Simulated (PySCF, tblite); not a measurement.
# C₅H₁₀B₂F₂: geometry, infrared bands and NMR shifts

Wanted: the infrared bands and NMR shifts of C₅H₁₀B₂F₂ (`BC(B)(C)/C=C\C(F)F`), by calculation.

The runs use tblite 0.8.0 and PySCF 2.14.0, with density-fitted response routines of our own; the level of theory stands in each step. All values are computed, except where a source is named. Atoms count from 0, in the outputs and in this text.

## (1) Starting geometry

19 atoms, charge 0, multiplicity 1; geometry from: force field or distance geometry start.

Bonds of the start (Å): B0–C1 1.58, C1–B2 1.58, C1–C3 1.50, C1–C4 1.49, C4–C5 1.33, C5–C6 1.48, C6–F7 1.41, C6–F8 1.36, B0–H9 1.20, B0–H10 1.20, B2–H11 1.19, B2–H12 1.19, C3–H13 1.11, C3–H14 1.13, C3–H15 1.13, C4–H16 1.10, C5–H17 1.11, C6–H18 1.12.

## (2) Geometry optimisation with GFN2-xTB

The job: settings as JSON, then the geometry in Å.

```
{"job": {"kind": "relax", "xc": "GFN2-xTB", "basis": "xTB"}, "charge": 0, "multiplicity": 1}
B     -0.506900    -0.012600    -1.564100
C     -0.684200     0.260900    -0.021800
B     -1.774100     1.403500     0.083500
C     -1.285100    -0.899000     0.713500
C      0.515900     0.847700     0.633600
C      1.742800     0.359800     0.498200
C      2.055400    -0.840900    -0.304200
F      3.240000    -1.348800     0.274000
F      1.172800    -1.871000    -0.216500
H     -0.811000     0.878700    -2.310600
H     -0.668500    -1.101200    -2.046700
H     -2.273100     1.574900     1.155200
H     -1.617600     2.330900    -0.649300
H     -1.510800    -1.776100     0.067000
H     -2.294600    -0.623300     1.138400
H     -0.695400    -1.186000     1.628800
H      0.425000     1.751800     1.252200
H      2.586100     0.861400     1.012700
H      2.373400    -0.601500    -1.351400
```

Started as:

```console
$ OMP_NUM_THREADS=1 python probes_run.py task.json out
```

This one command runs all jobs of the session in turn.

The log of the run:

```text
step      E/eV     max force
  0    -751.98627    2.944
  1    -752.31394    1.464
  2    -752.46544    0.859
  3    -752.56674    0.886
  4    -752.66239    0.476
  5    -752.69154    0.338
  6    -752.71312    0.341
  7    -752.73982    0.397
  8    -752.76347    0.361
  9    -752.78546    0.300
 10    -752.80475    0.297
 11    -752.82378    0.310
 12    -752.83947    0.220
 13    -752.84886    0.196
 14    -752.85549    0.208
 15    -752.86328    0.290
 16    -752.87263    0.336
 17    -752.88232    0.290
 18    -752.89077    0.175
 19    -752.89753    0.159
 20    -752.90298    0.148
 21    -752.90804    0.169
 22    -752.91328    0.178
 23    -752.92044    0.266
 24    -752.93135    0.369
 25    -752.94490    0.345
 26    -752.95669    0.250
 27    -752.96435    0.190
 28    -752.96859    0.377
 29    -752.97608    0.240
 30    -752.98536    0.277
 31    -752.99245    0.235
 32    -752.99612    0.187
 33    -752.99941    0.149
 34    -753.00464    0.166
 35    -753.00820    0.176
 36    -753.01186    0.141
 37    -753.01508    0.111
 38    -753.01789    0.110
 39    -753.02053    0.182
 40    -753.02322    0.145
 41    -753.02681    0.149
 42    -753.03085    0.130
 43    -753.03293    0.113
 44    -753.03491    0.085
 45    -753.03650    0.077
 46    -753.03796    0.101
 47    -753.03947    0.109
 48    -753.04112    0.093
 49    -753.04288    0.110
 50    -753.04486    0.136
 51    -753.04733    0.154
 52    -753.05048    0.151
 53    -753.05399    0.127
 54    -753.05724    0.126
 55    -753.06021    0.136
 56    -753.06343    0.142
 57    -753.06733    0.134
 58    -753.07083    0.162
 59    -753.07448    0.309
 60    -753.07922    0.146
 61    -753.08504    0.163
 62    -753.08809    0.240
 63    -753.09341    0.226
 64    -753.09951    0.248
 65    -753.10706    0.211
 66    -753.10459    0.446
 67    -753.11655    0.185
 68    -753.11992    0.157
 69    -753.12805    0.241
 70    -753.13451    0.282
 71    -753.14416    0.189
 72    -753.15171    0.229
 73    -753.15905    0.251
 74    -753.16383    0.340
 75    -753.17347    0.198
 76    -753.18438    0.161
 77    -753.19158    0.178
 78    -753.19563    0.165
 79    -753.19966    0.129
 80    -753.20161    0.129
 81    -753.20410    0.108
 82    -753.20743    0.100
 83    -753.21003    0.118
 84    -753.21246    0.113
 85    -753.21415    0.089
 86    -753.21525    0.123
 87    -753.21662    0.097
 88    -753.21794    0.073
 89    -753.21977    0.059
 90    -753.22064    0.064
 91    -753.22182    0.073
 92    -753.22285    0.080
 93    -753.22405    0.094
 94    -753.22517    0.080
 95    -753.22620    0.065
 96    -753.22700    0.072
 97    -753.22771    0.053
 98    -753.22847    0.067
 99    -753.22935    0.080
100    -753.23038    0.088
101    -753.23172    0.119
102    -753.23325    0.079
103    -753.23514    0.080
104    -753.23668    0.081
105    -753.23797    0.075
106    -753.23897    0.074
107    -753.24010    0.078
108    -753.24115    0.101
109    -753.24212    0.079
110    -753.24297    0.072
111    -753.24395    0.073
112    -753.24493    0.062
113    -753.24585    0.060
114    -753.24661    0.084
115    -753.24727    0.074
116    -753.24787    0.058
117    -753.24841    0.051
118    -753.24915    0.066
119    -753.25039    0.090
120    -753.25178    0.109
121    -753.25310    0.096
122    -753.25433    0.095
123    -753.25590    0.081
124    -753.25786    0.110
125    -753.26041    0.131
126    -753.26353    0.194
127    -753.26732    0.162
128    -753.26983    0.267
129    -753.27554    0.133
130    -753.27849    0.114
131    -753.28179    0.105
132    -753.28485    0.133
133    -753.28799    0.120
134    -753.29051    0.143
135    -753.29274    0.156
136    -753.29574    0.182
137    -753.29997    0.191
138    -753.30809    0.153
139    -753.31167    0.143
140    -753.31541    0.185
141    -753.31692    0.162
142    -753.31867    0.076
143    -753.31976    0.098
144    -753.32070    0.108
145    -753.32164    0.087
146    -753.32234    0.056
147    -753.32271    0.037
148    -753.32290    0.024
149    -753.32301    0.019
150    -753.32307    0.018
151    -753.32311    0.013
152    -753.32313    0.010
153    -753.32316    0.011
154    -753.32318    0.011
155    -753.32321    0.015
156    -753.32326    0.016
157    -753.32331    0.018
158    -753.32338    0.021
159    -753.32345    0.026
160    -753.32351    0.020
161    -753.32358    0.024
162    -753.32366    0.023
163    -753.32373    0.015
164    -753.32378    0.022
165    -753.32380    0.015
166    -753.32383    0.016
167    -753.32387    0.016
168    -753.32391    0.010
```

Step by step: (not every step is listed)

| step | energy from step 0 (eV) | largest force (eV/Å) |
| --- | --- | --- |
| 0 | 0.0000 | 2.9443 |
| 1 | -0.3277 | 1.4637 |
| 2 | -0.4792 | 0.8594 |
| 3 | -0.5805 | 0.8863 |
| 4 | -0.6761 | 0.4758 |
| 5 | -0.7053 | 0.3378 |
| 6 | -0.7269 | 0.3414 |
| 7 | -0.7536 | 0.3972 |
| 8 | -0.7772 | 0.3605 |
| 23 | -0.9342 | 0.2665 |
| 38 | -1.0316 | 0.1103 |
| 53 | -1.0677 | 0.1268 |
| 68 | -1.1336 | 0.1569 |
| 83 | -1.2238 | 0.1181 |
| 98 | -1.2422 | 0.0667 |
| 113 | -1.2596 | 0.0598 |
| 128 | -1.2836 | 0.2671 |
| 143 | -1.3335 | 0.0979 |
| 158 | -1.3371 | 0.0214 |
| 163 | -1.3375 | 0.0151 |
| 164 | -1.3375 | 0.0222 |
| 165 | -1.3375 | 0.0152 |
| 166 | -1.3376 | 0.0163 |
| 167 | -1.3376 | 0.0158 |
| 168 | -1.3376 | 0.0103 |

Distances of close pairs at the start and the end, largest changes first:

| bond | before (Å) | after (Å) | change (Å) |
| --- | --- | --- | --- |
| C6–F7 | 1.413 | 1.358 | -0.054 |
| C1–C3 | 1.499 | 1.548 | +0.049 |
| C3–H14 | 1.129 | 1.086 | -0.043 |
| C3–H15 | 1.126 | 1.089 | -0.037 |
| B0–H10 | 1.202 | 1.169 | -0.033 |
| B0–H9 | 1.202 | 1.169 | -0.033 |
| C5–H17 | 1.108 | 1.080 | -0.027 |
| B2–H11 | 1.195 | 1.168 | -0.027 |

The next job starts from the end point, and lists it.

## (3) Infrared spectrum with GFN2-xTB

The job: settings as JSON, then the geometry in Å.

```
{"job": {"kind": "ir", "xc": "GFN2-xTB", "basis": "xTB"}, "charge": 0, "multiplicity": 1}
B     -0.543137     0.125759    -1.482949
C     -0.714633     0.395987     0.071482
B     -1.766277     1.573572     0.010053
C     -1.260716    -0.835236     0.834119
C      0.585874     0.804403     0.719533
C      1.747204     0.184598     0.559079
C      1.953725    -0.980579    -0.349756
F      3.045258    -0.805783    -1.139246
F      2.194297    -2.123787     0.354369
H      0.134423     0.833665    -2.120490
H     -1.160563    -0.719075    -2.003416
H     -2.906374     1.331836    -0.066061
H     -1.405845     2.684432     0.026071
H     -0.556270    -1.663685     0.793478
H     -2.204798    -1.159267     0.406297
H     -1.424992    -0.588827     1.881859
H      0.549051     1.634524     1.411439
H      2.631893     0.487259     1.100459
H      1.092074    -1.170546    -1.013781
```

The log of the run:

```text
mode    cm-1     km/mol
  1      30.0      2.57
  2      75.2      2.00
  3     118.2      6.42
  4     169.3      0.50
  5     204.9      2.11
  6     213.1      0.28
  7     226.3      0.57
  8     254.2      0.85
  9     322.2      5.90
 10     336.5      1.34
 11     350.3      0.31
 12     372.4      8.35
 13     417.1     18.17
 14     498.3      5.65
 15     544.4      2.96
 16     640.2      4.09
 17     750.2      2.80
 18     787.1      9.28
 19     804.6     35.96
 20     808.8     10.44
 21     813.6     22.96
 22     828.6    139.84
 23     913.3     41.60
 24     921.7    119.71
 25     959.7     27.49
 26     997.7    219.60
 27    1025.6     65.44
 28    1075.8      9.01
 29    1094.7    142.43
 30    1121.4     20.61
 31    1160.5      8.95
 32    1182.8    114.46
 33    1203.9     43.44
 34    1223.2     19.61
 35    1253.2     17.77
 36    1274.9     15.32
 37    1345.8      7.84
 38    1408.7      1.06
 39    1494.8      7.63
 40    1512.0      2.99
 41    1694.2     35.09
 42    2642.3     87.86
 43    2651.2     93.32
 44    2680.0     50.10
 45    2689.3    182.08
 46    2838.0     96.57
 47    3017.3     27.04
 48    3031.8     26.24
 49    3052.1     23.41
 50    3060.3     19.03
 51    3088.2     17.01
```

Which atoms move in the most intense modes:

| cm⁻¹ | km/mol | atoms |
| --- | --- | --- |
| 829 | 139.8 | H9 27 %, H10 26 %, B0 17 % |
| 922 | 119.7 | C1 24 %, H16 14 % |
| 998 | 219.6 | C6 61 %, F8 20 % |
| 1095 | 142.4 | C6 28 %, C1 17 % |
| 1183 | 114.5 | H9 27 %, H10 25 %, H11 15 %, H12 14 % |
| 2651 | 93.3 | H12 48 %, H11 43 % |
| 2689 | 182.1 | H11 42 %, H12 38 %, B2 10 % |
| 2838 | 96.6 | H18 93 % |

## (4) Shielding tensors: PBE0/pcSseg-1

Same as in step 3 but for these lines:

```diff
@@ -1,2 +1,2 @@
-{"job": {"kind": "ir", "xc": "GFN2-xTB", "basis": "xTB"}, "charge": 0, "multiplicity": 1}
+{"job": {"kind": "nmr", "xc": "PBE0", "basis": "pcSseg-1"}, "charge": 0, "multiplicity": 1}
 B     -0.543137     0.125759    -1.482949
```

With the program's defaults for keys left out, this is: GIAO PBE0/pcSseg-1 NMR shielding, non-relativistic, gas phase.

The log of the run:

```text
coarse grid: 15976 points
cycle   1  E = -445.1434207622  dE =  9.569e-01  |g| = 7.163e-01  |ddm| = 3.743e+00
cycle   2  E = -445.0760006496  dE =  6.742e-02  |g| = 9.978e-01  |ddm| = 1.032e+00
cycle   3  E = -445.2376524513  dE = -1.617e-01  |g| = 8.269e-02  |ddm| = 6.062e-01
cycle   4  E = -445.2386303232  dE = -9.779e-04  |g| = 4.870e-02  |ddm| = 9.719e-02
cycle   5  E = -445.2391682851  dE = -5.380e-04  |g| = 1.311e-02  |ddm| = 4.511e-02
cycle   6  E = -445.2392076027  dE = -3.932e-05  |g| = 3.927e-03  |ddm| = 1.484e-02
cycle   7  E = -445.2392113448  dE = -3.742e-06  |g| = 7.504e-04  |ddm| = 4.483e-03
final grid: 155384 points
cycle   8  E = -445.3044159393  dE = -6.648e-05  |g| = 9.490e-03  |ddm| = 4.195e-02
cycle   9  E = -445.3044015902  dE =  1.435e-05  |g| = 1.280e-02  |ddm| = 2.039e-02
cycle  10  E = -445.3044380017  dE = -3.641e-05  |g| = 1.373e-03  |ddm| = 1.135e-02
cycle  11  E = -445.3044383691  dE = -3.673e-07  |g| = 4.560e-04  |ddm| = 1.394e-03
cycle  12  E = -445.3044384138  dE = -4.477e-08  |g| = 1.608e-04  |ddm| = 4.674e-04
cycle  13  E = -445.3044384197  dE = -5.861e-09  |g| = 3.909e-05  |ddm| = 1.598e-04
cycle  14  E = -445.3044384200  dE = -3.101e-10  |g| = 1.068e-05  |ddm| = 3.518e-05
converged SCF energy = -445.3044384200

GIAO shielding tensors (ppm)
atom      isotropic    diamagn.    paramagn.     s11        s22        s33       span
  0 B       13.205     194.564    -181.358    -59.888    -24.317    123.821    183.709
  1 C      108.626     254.143    -145.517     18.776    125.858    181.245    162.469
  2 B        5.161     193.304    -188.142    -71.646    -34.128    121.258    192.904
  3 C      156.121     246.758     -90.637    128.508    160.532    179.323     50.816
  4 C       27.093     257.246    -230.153    -90.888     25.611    146.556    237.444
  5 C       55.984     256.850    -200.865    -50.945     72.328    146.570    197.515
  6 C       62.007     248.159    -186.153     50.044     61.803     74.173     24.129
  7 F      303.273     469.421    -166.149    187.173    335.415    387.230    200.058
  8 F      281.741     471.725    -189.984    181.366    306.530    357.329    175.963
  9 H       24.064      30.877      -6.813     15.538     26.815     29.839     14.301
 10 H       23.732      31.172      -7.439     15.249     27.543     28.405     13.156
 11 H       23.717      30.236      -6.519     14.926     27.477     28.747     13.820
 12 H       23.353      30.433      -7.080     14.644     27.392     28.024     13.380
 13 H       30.235      31.294      -1.059     25.550     30.792     34.361      8.811
 14 H       29.040      30.736      -1.696     25.651     26.117     35.351      9.700
 15 H       30.006      30.465      -0.459     26.338     28.510     35.168      8.830
 16 H       24.285      32.861      -8.577     22.243     24.145     26.466      4.223
 17 H       25.644      29.892      -4.248     24.475     24.633     27.823      3.348
 18 H       27.429      31.782      -4.353     25.160     26.475     30.652      5.493
```

Run time: 78 s. Hardware: 1 thread of Arm Neoverse N1, shared host; peak memory 0.91 GiB.

Shifts follow as δ = σ(reference) − σ, with reference shieldings (ppm) from runs at the same level and on the same kind of geometry: ¹H TMS 31.72, ¹³C TMS 186.9, ¹⁹F CFCl3 170.9, ¹¹B BF3·OEt2 100.1. The references are single molecules in the gas phase, so shifts against H2O, NH3, PH3, H3PO4 or CFCl3 are not on the usual liquid scales and can be off by tens of ppm. Atoms listed in one row are averaged.

| atoms | environment | σ (ppm) | δ (ppm) | δ scaled to CDCl3 |
| --- | --- | --- | --- | --- |
| C4 | alkene CH | 27.1 | 159.8 | 154.1 |
| C5 | alkene CH | 56.0 | 130.9 | 125.9 |
| C6 | allylic sp3 CH bonded to 2 F | 62.0 | 124.9 | 120.0 |
| C1 | allylic fully substituted sp3 carbon bonded to 2 B | 108.6 | 78.3 | 74.5 |
| C3 | methyl carbon | 156.1 | 30.8 | 28.1 |
| H9, H10, H11, H12 | hydrogen on a boron bonded to C | 23.72 | 8.00 | – |
| H16 | hydrogen on an alkene CH | 24.28 | 7.43 | 7.11 |
| H17 | hydrogen on an alkene CH | 25.64 | 6.07 | 5.83 |
| H18 | hydrogen on an allylic sp3 CH bonded to 2 F | 27.43 | 4.29 | 4.15 |
| H13, H14, H15 | hydrogen on a methyl carbon | 29.76 | 1.96 | 1.95 |
| B0, B2 | boron bonded to C, 2 H | 9.2 | 90.9 | – |
| F7, F8 | fluorine of a CF2 group | 292.5 | -121.6 | – |

The scaled column applies a straight-line fit of computed shieldings to shifts measured in CDCl3, and one for carbons that bear F (root-mean-square error 0.16 ppm for H, 1.9 ppm for C).

The run also stored atomic charges by several schemes (e):

| atoms | Mulliken | IAO | Hirshfeld | ESP fit |
| --- | --- | --- | --- | --- |
| B0, B2 | 0.15 | 0.05 | 0.15 | 0.23 |
| C1 | -0.75 | -0.23 | -0.10 | 0.33 |
| C3 | -0.13 | -0.39 | -0.11 | -0.34 |
| C4 | -0.02 | -0.09 | -0.01 | -0.40 |
| C5 | -0.17 | -0.20 | -0.07 | -0.31 |
| C6 | 0.55 | 0.46 | 0.16 | 0.54 |
| F7, F8 | -0.30 | -0.30 | -0.11 | -0.24 |

Mayer bond orders: B0–C1 0.93, C1–B2 0.94, C1–C3 0.99, C1–C4 0.99, C4–C5 1.91, C5–C6 1.04, C6–F7 0.93, C6–F8 0.92.

The fields below are evaluated on a grid from the run's orbitals.

Frontier orbitals at PBE0/pcSseg-1, with the share of their density that lies nearest to each atom:

| orbital | energy (eV) | lies on |
| --- | --- | --- |
| HOMO | -8.11 | C5 36 %; C4 28 %; C1 6 % |
| LUMO | -2.88 | B0, B2 about 26 % each; H9, H11, H12 about 7 % each; H10 6 % |

ELF in a plane through or near 6 of the atoms.

Ten even steps from ' ' (0.00) to '@' (1.00):
```
                                                        
                                                        
                                                        
                          --++::                        
            ..==##++    ::%%@@%%    ..--::..            
            %%@@@@@@**  ==@@@@@@::  ::**==::            
          ..%%@@@@@@##==++%%@@%%..  ::--::..            
            ==%%@@@@--****--++==..............          
                --++::##%%==##**++**--..==**##++        
                ::******++==++++++++--::**%%@@##..      
        ..--++==--::::..    --%%%%==....==##@@##..      
        --##%%####--      ::++##**==..    ::==::        
        --####--%%++    **@@%%----@@@@==                
        ..++##%%%%++    %%@@@@**%%@@@@@@::              
          ::==++==::    %%@@%%==%%@@@@@@--              
                        ::--..  ++@@@@##                
                                  ::::                  
                                                        
                                                        
                                                        
```
The map spans 11.6 Å across and 9.2 Å up, centred on the molecule. Atoms in the plane (x, y in Å): C4 (-0.2, 1.1), C5 (-1.5, 0.9), F8 (-2.8, -1.0), H14 (1.6, -1.8), H16 (0.2, 2.0), H17 (-2.2, 1.6).

log10 of the density (e/Å³) in the same plane.

Ten even steps from '0' (-4.0) to '9' (1.1):
```
0000000000000000000000000000
0000000000000000000000000000
0000000111112222111111000000
0000001233333443322222100000
0000013444445555433333210000
0000134567666776544443321000
0000135678777887555544321000
0000235678888987655554432100
0001234567888877666555432100
0001345667777777766555543100
0002467777665677776555442100
0003578987555678876544432100
0003579997546778877543321000
0002467876546777887543210000
0001355655445666776542100000
0000123332223444555422000000
0000000100012233333211000000
0000000000000112221100000000
0000000000000000000000000000
0000000000000000000000000000
```
The map spans 11.6 Å across and 9.2 Å up, centred on the molecule. Atoms in the plane (x, y in Å): C4 (-0.2, 1.1), C5 (-1.5, 0.9), F8 (-2.8, -1.0), H14 (1.6, -1.8), H16 (0.2, 2.0), H17 (-2.2, 1.6).

On the surface of density 0.002 e/bohr³ the electrostatic potential runs from -0.84 V near F8 to 1.84 V near B2.

## (5) Results

| quantity | value |
| --- | --- |
| strongest single infrared mode (GFN2-xTB) | 998 cm⁻¹, 220 km/mol |
| zero-point energy (GFN2-xTB) | 87.5 kcal/mol |
| ¹³C shifts against TMS (PBE0/pcSseg-1) | 159.8, 130.9, 124.9, 78.3, 30.8 ppm |
| ¹H shifts against TMS (PBE0/pcSseg-1, means over atoms taken as alike) | 8.00, 7.43, 6.07, 4.29, 1.96 ppm |
| ¹¹B shifts against BF3·OEt2 (PBE0/pcSseg-1, means over atoms taken as alike) | 90.9 ppm |
| ¹⁹F shifts against CFCl3 (PBE0/pcSseg-1, means over atoms taken as alike) | -121.6 ppm |
| surface potential, least and greatest | -0.84 V and 1.84 V |

**Reading.** Relaxing lowered the energy by 1.338 eV in 168 steps; the close pair that moved most is C6–F7, from 1.413 to 1.358 Å. No mode is imaginary among the 51: a minimum at this level. The strongest single mode, at 998 cm⁻¹, moves mainly C6. Unscaled tight-binding wavenumbers are off by several per cent, some by more. Its intensities can rank the bands wrongly. At PBE0/pcSseg-1: The largest span, 237 ppm, is at C4, where the paramagnetic term is -230 ppm. At PBE0/pcSseg-1, counted by nearest atom on the grid, the HOMO lies on C5 36 %; C4 28 %, the LUMO on B0, B2 about 26 % each; H9, H11, H12 about 7 % each.
